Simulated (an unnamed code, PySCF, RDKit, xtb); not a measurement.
# Isomers of TiI2F2, a sample narrowed down

Which of a sample of isomers of TiI2F2 is the most stable in the gas at 298.15 K, and what are its properties? The sample is small against all isomers, and the most stable one of this formula need not be in it. One structure proposed beforehand is put among the starts (marked given), to see whether the search confirms or beats it.

The funnel: GFN2-xTB relaxations, single points with a density functional, relaxations at PBE0-D4/def2-SVP, harmonic vibrations (at GFN2-xTB), and a last energy at a higher level. All values are calculated.

1 further run of the same task is left out (set aside as unsound or not needed).

## (1) Possible bonding patterns

Isomers were drawn by moving bonds and hydrogen atoms under normal valences; this is a sample, not all of them. O–O, O–halogen and N–halogen bonds and N–N–N chains are not drawn. That gives 1 candidate.

```tsv
label	SMILES	spin
c775	[F][Ti]([F])([I])[I]	singlet
```

Candidates are built by distance geometry, with a force field where one applies, in up to four conformers (letters a to d). 6 more come from a given structure, shaken or with two atoms exchanged.

## (2) Cheap relaxation of all starts

All 8 starts are relaxed the same way. One of them, c072 (given structure shaken), in full:

File start.xyz:

```xyz
5
c072
F      0.453187    -0.183572     2.019330
F      1.711387    -1.425337    -0.969921
I     -2.256159    -0.906493    -1.439409
I     -0.024004     2.583658    -0.115809
Ti    -0.074449    -0.456959     0.287771
```

Launch:

```console
xtb start.xyz --gfn 2 --opt
```

What it wrote, cut to the lines that bear on the results:

```text
* xtb version 6.7.1
[...]
          :  # basis functions                  38          :
[...]
          :  # electrons                        32          :
[...]
          :  Hamiltonian                  GFN2-xTB          :
[...]
          :  net charge                          0          :
          :  unpaired electrons                  0          :
[...]
   *** convergence criteria satisfied after 16 iterations ***
[...]
   *** GEOMETRY OPTIMIZATION CONVERGED AFTER 14 ITERATIONS ***
[...]
   *** convergence criteria satisfied after 3 iterations ***
[...]
         ::                     SUMMARY                     ::
         :::::::::::::::::::::::::::::::::::::::::::::::::::::
         :: total energy             -19.029043008579 Eh    ::
         :: gradient norm              0.000685915329 Eh/a0 ::
         :: HOMO-LUMO gap              2.257534433271 eV    ::
         ::.................................................::
         :: SCC energy               -19.082056128959 Eh    ::
         :: -> isotropic ES            0.067402050169 Eh    ::
         :: -> anisotropic ES         -0.009018785755 Eh    ::
         :: -> anisotropic XC         -0.020627100845 Eh    ::
         :: -> dispersion             -0.004620689007 Eh    ::
         :: repulsion energy           0.053013120380 Eh    ::
         :: add. restraining           0.000000000000 Eh    ::
         :: total charge               0.000000000000 e     ::
         :::::::::::::::::::::::::::::::::::::::::::::::::::::
[...]
        16        2.0000           -0.4600624             -12.5189 (HOMO)
        17                         -0.3770995             -10.2614 (LUMO)
[...]
     #   Z          covCN         q      C6AA      α(0)
     1   9          0.665    -0.390    13.421     4.324
     2   9          0.665    -0.390    13.418     4.324
     3  53          0.840    -0.152   382.992    33.784
     4  53          0.840    -0.152   382.996    33.784
     5  22          2.966     1.084   102.232    24.690
[...]
     #   Z sym  total        # sym  WBO       # sym  WBO       # sym  WBO
 ---------------------------------------------------------------------------
     1   9      1.082 --     5      0.998
     2   9      1.082 --     5      0.998
     3  53      1.312 --     5      1.201
     4  53      1.312 --     5      1.201
     5  22      4.399 --     3      1.201     4      1.201     2      0.998
                             1      0.998
 ---------------------------------------------------------------------------
[...]
molecular dipole:
                 x           y           z       tot (Debye)
 q only:       -0.203       0.174      -0.140
   full:        1.391      -1.171       0.947       5.210
molecular quadrupole (traceless):
[...]
          | TOTAL ENERGY              -19.029043008579 Eh   |
          | GRADIENT NORM               0.000685915329 Eh/α |
          | HOMO-LUMO GAP               2.257534433271 eV   |
           -------------------------------------------------
[...]
```

## (3) The minima found

8 of the 8 relaxations converged; 5 ended on a minimum already found. 3 distinct structures remain:

```tsv
label	start	SMILES after	spin	energy (kcal/mol)
c775b	drawn	[F][Ti]([F])([I])[I]	singlet	0.0
c365	altered	[F][Ti]([F])([I])[I] ‡	triplet	67.9
c436	altered	[F][Ti]([F])([I])[I] ‡	triplet	67.9
```

‡ marks the bonded skeleton alone, with all bonds drawn single: no Lewis structure was assigned that passes a check against the bond lengths.

GFN2-xTB has no spin polarisation, so it can't rank spin states and is rough for open shells.

## (4) Second filter: single points

A choice of the minima (the low ones first, few conformers of a pattern, up to a cap) and the lowest that fell apart get a single point at r2SCAN-D4/def2-SVP on the tight-binding geometry, and one at HF/STO-3G for comparison. The lowest singlets are also tried as triplets at the same geometry (label ending in t). The first, c775b:

File input.yaml:

```yaml
crystal:
  periodic: [false, false, false]
  atoms:
    - {symbol: F, position_ang: [-1.118862, 0.784410, -0.537528]}
    - {symbol: F, position_ang: [0.990789, 1.217872, 1.483511]}
    - {symbol: I, position_ang: [-1.976357, 2.992267, 2.041232]}
    - {symbol: I, position_ang: [-1.431257, -1.154247, 2.360974]}
    - {symbol: Ti, position_ang: [-0.625434, 0.973203, 1.065037]}
basis:
  gaussian:
    orbitals: def2-SVP
hamiltonian:
  xc: {name: r2SCAN}
  dispersion: d4
scf:
  lower_state_search: off
output:
  orbitals: {seedname: orbitals}
```

Launch:

```console
dft run input.yaml --threads 2 --pin off --max-ram 5220MiB --events-out events.jsonl --progress --plain --runs-dir runs
```

What it wrote, cut to the lines that bear on the results:

```text
Warning: RAYON_NUM_THREADS=2 ignored (pool sized by the plan → 2); use --threads N
Functional definition: r2SCAN
  name "r2SCAN"
[...]
1308 factors; their error is unknown
[...]
mean field -44754.22680385 eV, -1644.6874995369 hartree, gradient 1.1e-6 eV, S^2 0.000000; 0 other end points of the search recorded, 0 dependent functions left out
reference -44754.22683855 eV, -1644.6875008122 hartree; 45, 45 occupied and 66, 66 virtual orbitals, 1308 factors
Total energy: -44754.27028622 eV, -1644.6890974847 hartree
Checks for a lower state left out: stability, starts, cluster_reference, orbital_swaps, neighbouring_geometries, increment
```

Wall time 3.9 s (2 threads of Arm Neoverse V1, shared host); peak memory 0.17 GiB.

Relative energies in kcal/mol, each column from its lowest structure that stays in one piece:

```tsv
label	SMILES	spin	GFN2-xTB	HF/STO-3G	r2SCAN-D4/def2-SVP
c775b	[F][Ti]([F])([I])[I]	singlet	0.0	0.0	0.0
c365	[F][Ti]([F])([I])[I] ‡	triplet	67.9	95.5	40.1
c436	[F][Ti]([F])([I])[I] ‡	triplet	67.9	95.8	40.1
c775bt	[F][Ti]([F])([I])[I]	triplet	–	–	55.5
```

‡ marks the bonded skeleton alone, with all bonds drawn single: no Lewis structure was assigned that passes a check against the bond lengths.

## (5) Refinement at PBE0-D4/def2-SVP

3 candidates are relaxed at PBE0-D4/def2-SVP (chosen among the lowest in one piece, with other spins of them). The first, c775b:

File input.yaml:

```yaml
basis:
  gaussian: {orbitals: def2-SVP}
crystal:
  periodic: [false, false, false]
  atoms:
    - {symbol: F, position_ang: [-1.118862, 0.784410, -0.537528]}
    - {symbol: F, position_ang: [0.990789, 1.217872, 1.483511]}
    - {symbol: I, position_ang: [-1.976357, 2.992267, 2.041232]}
    - {symbol: I, position_ang: [-1.431257, -1.154247, 2.360974]}
    - {symbol: Ti, position_ang: [-0.625434, 0.973203, 1.065037]}
hamiltonian: {xc: {name: PBE0}, dispersion: d4}
scf: {lower_state_search: off}
relax: {f_tol: 0.006}
```

Launch:

```console
dft run input.yaml --threads 2 --pin off --max-ram 5220MiB --events-out events.jsonl --progress --plain --runs-dir runs
```

What it wrote, cut to the lines that bear on the results:

```text
Warning: RAYON_NUM_THREADS=2 ignored (pool sized by the plan → 2); use --threads N
[...]
Functional definition: PBE0
  name "PBE0"
[...]
1416 factors; integrals over basis functions are off by at most 2.4e-4 eV
[...]
mean field -44740.28095862 eV, -1644.1749991777 hartree, gradient 7.8e-6 eV, S^2 0.000000; 0 other end points of the search recorded, 0 dependent functions left out
[...]
reference -44740.28102200 eV, -1644.1750015070 hartree; 45, 45 occupied and 66, 66 virtual orbitals, 1416 factors
relax step   1: F+E_penalty+E_count = -44740.45750971 eV  Δ(F+E_penalty+E_count) = +0.000e0 eV  max|allowed force component| = 2.006e0 eV/Å  Δτ_max = 0.0000 Å  (18 SCF iters, accepted)
[...]
relax step   5: F+E_penalty+E_count = -44740.63038846 eV  Δ(F+E_penalty+E_count) = -1.600e-3 eV  max|allowed force component| = 3.188e-2 eV/Å  Δτ_max = 0.0094 Å  (24 SCF iters, accepted)
[...]
relax step   6: F+E_penalty+E_count = -44740.63057798 eV  Δ(F+E_penalty+E_count) = -1.895e-4 eV  max|allowed force component| = 1.822e-3 eV/Å  Δτ_max = 0.0057 Å  (16 SCF iters, accepted)
Total energy: -44740.63064062 eV, -1644.1878497540 hartree
Atom 0 at    -1.014752     0.798502    -0.537089 Å, force    -0.001356    -0.000693    -0.001768 eV/Å
Atom 1 at     0.984855     1.208863     1.379283 Å, force     0.001822     0.000623     0.001304 eV/Å
Atom 2 at    -1.985394     2.961879     2.057229 Å, force    -0.000039     0.000991     0.000152 eV/Å
Atom 3 at    -1.447933    -1.125159     2.372757 Å, force    -0.000082    -0.001026    -0.000018 eV/Å
Atom 4 at    -0.697897     0.969420     1.141046 Å, force    -0.000345     0.000105     0.000330 eV/Å
Dipole moment:    -0.078164    -0.003933     0.082401 e Å
Checks for a lower state left out: stability, starts, cluster_reference, orbital_swaps, neighbouring_geometries, increment
```

Run time: 24 s. Hardware: 2 threads of Arm Neoverse V1, shared host; peak memory 0.29 GiB.

Energy change by step (eV): 0.0000, -0.1229, -0.1543, -0.1713, -0.1729, -0.1731.

After the run. Bond lengths: F1–Ti5 1.716 Å, F2–Ti5 1.716 Å, I3–Ti5 2.543 Å, I4–Ti5 2.543 Å. Angles: F1–Ti5–F2 109.3°, F1–Ti5–I3 109.7°, F1–Ti5–I4 109.7°, F2–Ti5–I3 109.7°, F2–Ti5–I4 109.7°, I3–Ti5–I4 108.8°.

## (6) The relaxed candidates

```tsv
label	spin	r2SCAN-D4/def2-SVP (kcal/mol)	PBE0-D4/def2-SVP, relaxed (kcal/mol)	time	note
c775b	singlet	0.0	0.0	24 s	
c365	triplet	40.1	31.7	69 s	
c436	triplet	40.1	31.7	69 s	same minimum as c365
```

c775b: Bond lengths: F1–Ti5 1.716 Å, F2–Ti5 1.716 Å, I3–Ti5 2.543 Å, I4–Ti5 2.543 Å. Angles: F1–Ti5–F2 109.3°, F1–Ti5–I3 109.7°, F1–Ti5–I4 109.7°, F2–Ti5–I3 109.7°, F2–Ti5–I4 109.7°, I3–Ti5–I4 108.8°.

c365: Bond lengths: F1–Ti5 1.748 Å, F2–Ti5 1.748 Å, I3–Ti5 2.750 Å, I4–Ti5 2.750 Å. Angles: F1–Ti5–F2 123.7°, F1–Ti5–I3 112.3°, F1–Ti5–I4 112.3°, F2–Ti5–I3 112.3°, F2–Ti5–I4 112.3°, I3–Ti5–I4 72.6°.

c436: Bond lengths: F1–Ti5 1.748 Å, F2–Ti5 1.748 Å, I3–Ti5 2.750 Å, I4–Ti5 2.749 Å. Angles: F1–Ti5–F2 123.7°, F1–Ti5–I3 112.4°, F1–Ti5–I4 112.3°, F2–Ti5–I3 112.3°, F2–Ti5–I4 112.3°, I3–Ti5–I4 72.6°.

## (7) Vibrations and thermal terms

The lowest few in one piece go on as finalists. In this search the thermal terms come from GFN2-xTB at its own nearest minimum. The first, c775b:

File start.xyz:

```xyz
5
c775b
F     -1.014752     0.798502    -0.537089
F      0.984855     1.208863     1.379283
I     -1.985394     2.961879     2.057229
I     -1.447933    -1.125159     2.372757
Ti    -0.697897     0.969420     1.141046
```

Launch:

```console
xtb start.xyz --gfn 2 --ohess tight
```

What it wrote, cut to the lines that bear on the results:

```text
* xtb version 6.7.1
[...]
          :  # basis functions                  38          :
[...]
          :  # electrons                        32          :
[...]
          :  Hamiltonian                  GFN2-xTB          :
[...]
          :  net charge                          0          :
          :  unpaired electrons                  0          :
[...]
   *** convergence criteria satisfied after 13 iterations ***
[...]
   *** GEOMETRY OPTIMIZATION CONVERGED AFTER 12 ITERATIONS ***
[...]
   *** convergence criteria satisfied after 3 iterations ***
[...]
         ::                     SUMMARY                     ::
         :::::::::::::::::::::::::::::::::::::::::::::::::::::
         :: total energy             -19.029044106845 Eh    ::
         :: gradient norm              0.000030678642 Eh/a0 ::
         :: HOMO-LUMO gap              2.253544231862 eV    ::
         ::.................................................::
         :: SCC energy               -19.081779731169 Eh    ::
         :: -> isotropic ES            0.067444296438 Eh    ::
         :: -> anisotropic ES         -0.009008698481 Eh    ::
         :: -> anisotropic XC         -0.020594474269 Eh    ::
         :: -> dispersion             -0.004619326912 Eh    ::
         :: repulsion energy           0.052735624324 Eh    ::
         :: add. restraining           0.000000000000 Eh    ::
         :: total charge               0.000000000000 e     ::
         :::::::::::::::::::::::::::::::::::::::::::::::::::::
[...]
        16        2.0000           -0.4600273             -12.5180 (HOMO)
        17                         -0.3772112             -10.2644 (LUMO)
[...]
     #   Z          covCN         q      C6AA      α(0)
     1   9          0.665    -0.390    13.419     4.324
     2   9          0.665    -0.390    13.419     4.324
     3  53          0.840    -0.152   383.001    33.785
     4  53          0.840    -0.152   382.999    33.784
     5  22          2.966     1.085   102.230    24.690
[...]
          | TOTAL ENERGY              -19.029044106845 Eh   |
          | TOTAL ENTHALPY            -19.015000722392 Eh   |
          | TOTAL FREE ENERGY         -19.059021802440 Eh   |
          | GRADIENT NORM               0.000030706605 Eh/α |
[...]
```

## (8) Thermal terms of the finalists

As xtb prints them, at 298.15 K, with its own treatment of low modes:

```tsv
label	SMILES	spin	lowest mode (cm⁻¹)	zero-point (kcal/mol)	G − E (kcal/mol)
c775b	[F][Ti]([F])([I])[I]	singlet	61	3.6	-18.8
c365	[F][Ti]([F])([I])[I] ‡	triplet	69	3.1	-19.8
```

‡ marks the bonded skeleton alone, with all bonds drawn single: no Lewis structure was assigned that passes a check against the bond lengths.

## (9) Last filter: a higher level

Single points at CCSD(T)/def2-SVP + MP2/def2-TZVPP - MP2/def2-SVP on the refined geometries decide the order.

c775b, CCSD(T)/def2-SVP:

File input.yaml:

```yaml
basis:
  gaussian:
    orbitals: def2-SVP
crystal:
  periodic: [false, false, false]
  atoms:
    - {symbol: F, position_ang: [-1.014752, 0.798502, -0.537089]}
    - {symbol: F, position_ang: [0.984855, 1.208863, 1.379283]}
    - {symbol: I, position_ang: [-1.985394, 2.961879, 2.057229]}
    - {symbol: I, position_ang: [-1.447933, -1.125159, 2.372757]}
    - {symbol: Ti, position_ang: [-0.697897, 0.969420, 1.141046]}
correlation:
  method: ccsd_t
  frozen_orbitals: {I: 4, F: 1, Ti: 5}
```

Launch:

```console
dft run input.yaml --threads 2 --pin off --max-ram 5220MiB --events-out events.jsonl --progress --plain --runs-dir runs
```

What it wrote, cut to the lines that bear on the results:

```text
Warning: RAYON_NUM_THREADS=2 ignored (pool sized by the plan → 2); use --threads N
Functional definition: HF
  name "HF"
[...]
1271 factors; integrals over basis functions are off by at most 1.1e-3 eV
[...]
mean field -44641.23754251 eV, -1640.5352207698 hartree, gradient 3.0e-6 eV, S^2 0.000000; 0 other end points of the search recorded, 0 dependent functions left out
15 core orbitals not correlated: weight in the atoms' cores, before any rotation towards them, 1.000 or more for the frozen orbitals, at most 0.000 for the correlated occupied ones
reference -44641.23754251 eV, -1640.5352207698 hartree; 30, 30 occupied and 66, 66 virtual orbitals, 1271 factors
second order -25.66028405 eV of doubles, -0.00000000 eV of singles
cycle   1  -23.85827647 eV  change     1.8e0 eV  update   3.2e-1
[...]
cycle  13  -25.37199340 eV  change    5.2e-6 eV  update   2.6e-5
perturbative correction -1.22490411 eV, -0.0450143957 hartree
Total energy: -44667.83444003 eV, -1641.5126387254 hartree
```

Run time: 35 s. Hardware: 2 threads of Arm Neoverse V1, shared host; peak memory 0.68 GiB.

## (10) c775b at MP2/def2-TZVPP

Edit input.yaml of step 9 so:

```diff
@@ -1,4 +1 @@
-basis:
-  gaussian:
-    orbitals: def2-SVP
 crystal:
@@ -11,4 +8,4 @@
     - {symbol: Ti, position_ang: [-0.697897, 0.969420, 1.141046]}
-correlation:
-  method: ccsd_t
-  frozen_orbitals: {I: 4, F: 1, Ti: 5}
+basis:
+  gaussian: {orbitals: def2-TZVPP}
+correlation: {method: mp2, frozen_orbitals: {I: 4, F: 1, Ti: 5}}
```

Launch:

```console
dft run input.yaml --threads 2 --pin off --max-ram 5220MiB --events-out events.jsonl --progress --plain --runs-dir runs
```

What it wrote:

```text
Warning: RAYON_NUM_THREADS=2 ignored (pool sized by the plan → 2); use --threads N
[... 2 set-up lines as earlier in the session ...]
  exchange = exact_x
  correlation = 0
1822 factors; integrals over basis functions are off by at most 6.2e-4 eV
mean field evaluation 1: about -44645.1051 eV, gradient 6.0e1 eV
mean field evaluation 2: about -44645.2063 eV, gradient 6.0e1 eV
mean field evaluation 4: about -44652.0812 eV, gradient 9.6e0 eV
mean field evaluation 8: about -44652.2739 eV, gradient 1.1e0 eV
mean field evaluation 16: about -44652.2837 eV, gradient 2.8e-6 eV
mean field -44652.28366349 eV, -1640.9411582284 hartree, gradient 3.0e-6 eV, S^2 0.000000; 0 other end points of the search recorded, 0 dependent functions left out
15 core orbitals not correlated: weight in the atoms' cores, before any rotation towards them, 1.000 or more for the frozen orbitals, at most 0.000 for the correlated occupied ones
reference -44652.28366349 eV, -1640.9411582284 hartree; 30, 30 occupied and 181, 181 virtual orbitals, 1822 factors
second order -52.68787764 eV of doubles, -0.00000000 eV of singles
Total energy: -44704.97154113 eV, -1642.8774020186 hartree
```

Run time: 9.9 s. Hardware: 2 threads of Arm Neoverse V1, shared host; peak memory 0.71 GiB.

## (11) c365 at CCSD(T)/def2-SVP

File input.yaml:

```yaml
crystal:
  periodic: [false, false, false]
  atoms:
    - {symbol: F, position_ang: [0.183403, -0.467357, 1.953375]}
    - {symbol: F, position_ang: [1.745145, -1.011192, -0.647524]}
    - {symbol: I, position_ang: [-1.911719, -0.229722, -1.180547]}
    - {symbol: I, position_ang: [-0.003386, 2.335733, -0.571087]}
    - {symbol: Ti, position_ang: [0.443267, -0.253689, 0.238547]}
basis:
  gaussian: {orbitals: def2-SVP}
magnetization: {spin_polarized: true, initial_magnetization: 2}
correlation: {method: ccsd_t, frozen_orbitals: {I: 4, F: 1, Ti: 5}}
scf: {omitted_lower_state_checks: [cluster_reference]}
```

Launch:

```console
dft run input.yaml --threads 2 --pin off --max-ram 5220MiB --events-out events.jsonl --progress --plain --runs-dir runs
```

What it wrote, cut to the lines that bear on the results:

```text
Warning: RAYON_NUM_THREADS=2 ignored (pool sized by the plan → 2); use --threads N
[... 2 set-up lines as earlier in the session ...]
[...]
1273 factors; integrals over basis functions are off by at most 8.1e-4 eV
[...]
mean field -44641.82195036 eV, -1640.5566973618 hartree, gradient 3.0e-6 eV, S^2 2.018953; 10 other end points of the search recorded, 0 dependent functions left out
15 core orbitals not correlated: weight in the atoms' cores, before any rotation towards them, 1.000 or more for the frozen orbitals, at most 0.000 for the correlated occupied ones
reference -44641.82195036 eV, -1640.5566973618 hartree; 31, 29 occupied and 65, 67 virtual orbitals, 1273 factors
second order -23.02861845 eV of doubles, -0.00000000 eV of singles
cycle   1  -22.94774481 eV  change    8.1e-2 eV  update   1.7e-1
[...]
cycle  14  -23.77112504 eV  change   -2.5e-5 eV  update   3.8e-5
perturbative correction -0.66910597 eV, -0.0245891909 hartree
Total energy: -44666.26218136 eV, -1641.4548592851 hartree
Checks for a lower state left out: cluster_reference
```

Run time: 68 s. Hardware: 2 threads of Arm Neoverse V1, shared host; peak memory 1.2 GiB.

## (12) The ranking

Energies in kcal/mol from c775b; G adds the thermal terms to the CCSD(T)/def2-SVP + MP2/def2-TZVPP - MP2/def2-SVP energy. The columns left of the relaxed level are at the tight-binding geometries.

```tsv
label	SMILES	spin	HF/STO-3G	r2SCAN-D4/def2-SVP	PBE0-D4/def2-SVP	HF/def2-SVP	MP2/def2-SVP	CCSD(T)/def2-SVP + MP2/def2-TZVPP - MP2/def2-SVP	G	share at equilibrium	T1
c775b	[F][Ti]([F])([I])[I]	singlet	0.0	0.0	0.0	0.0	0.0	0.0	0.0	100.0 %	0.020
c365	[F][Ti]([F])([I])[I] ‡	triplet	95.5	40.1	31.7	-13.5	47.2	38.8	37.9	< 0.1 %	0.017
```

‡ marks the bonded skeleton alone, with all bonds drawn single: no Lewis structure was assigned that passes a check against the bond lengths.

Lowest found: c775b, `[F][Ti]([F])([I])[I]`, a singlet. Bond lengths: F1–Ti5 1.716 Å, F2–Ti5 1.716 Å, I3–Ti5 2.543 Å, I4–Ti5 2.543 Å. Angles: F1–Ti5–F2 109.3°, F1–Ti5–I3 109.7°, F1–Ti5–I4 109.7°, F2–Ti5–I3 109.7°, F2–Ti5–I4 109.7°, I3–Ti5–I4 108.8°.

```xyz
5

F    -1.0148    0.7985   -0.5371
F     0.9849    1.2089    1.3793
I    -1.9854    2.9619    2.0572
I    -1.4479   -1.1252    2.3728
Ti   -0.6979    0.9694    1.1410
```

(Part 1 of 2 ends here.)
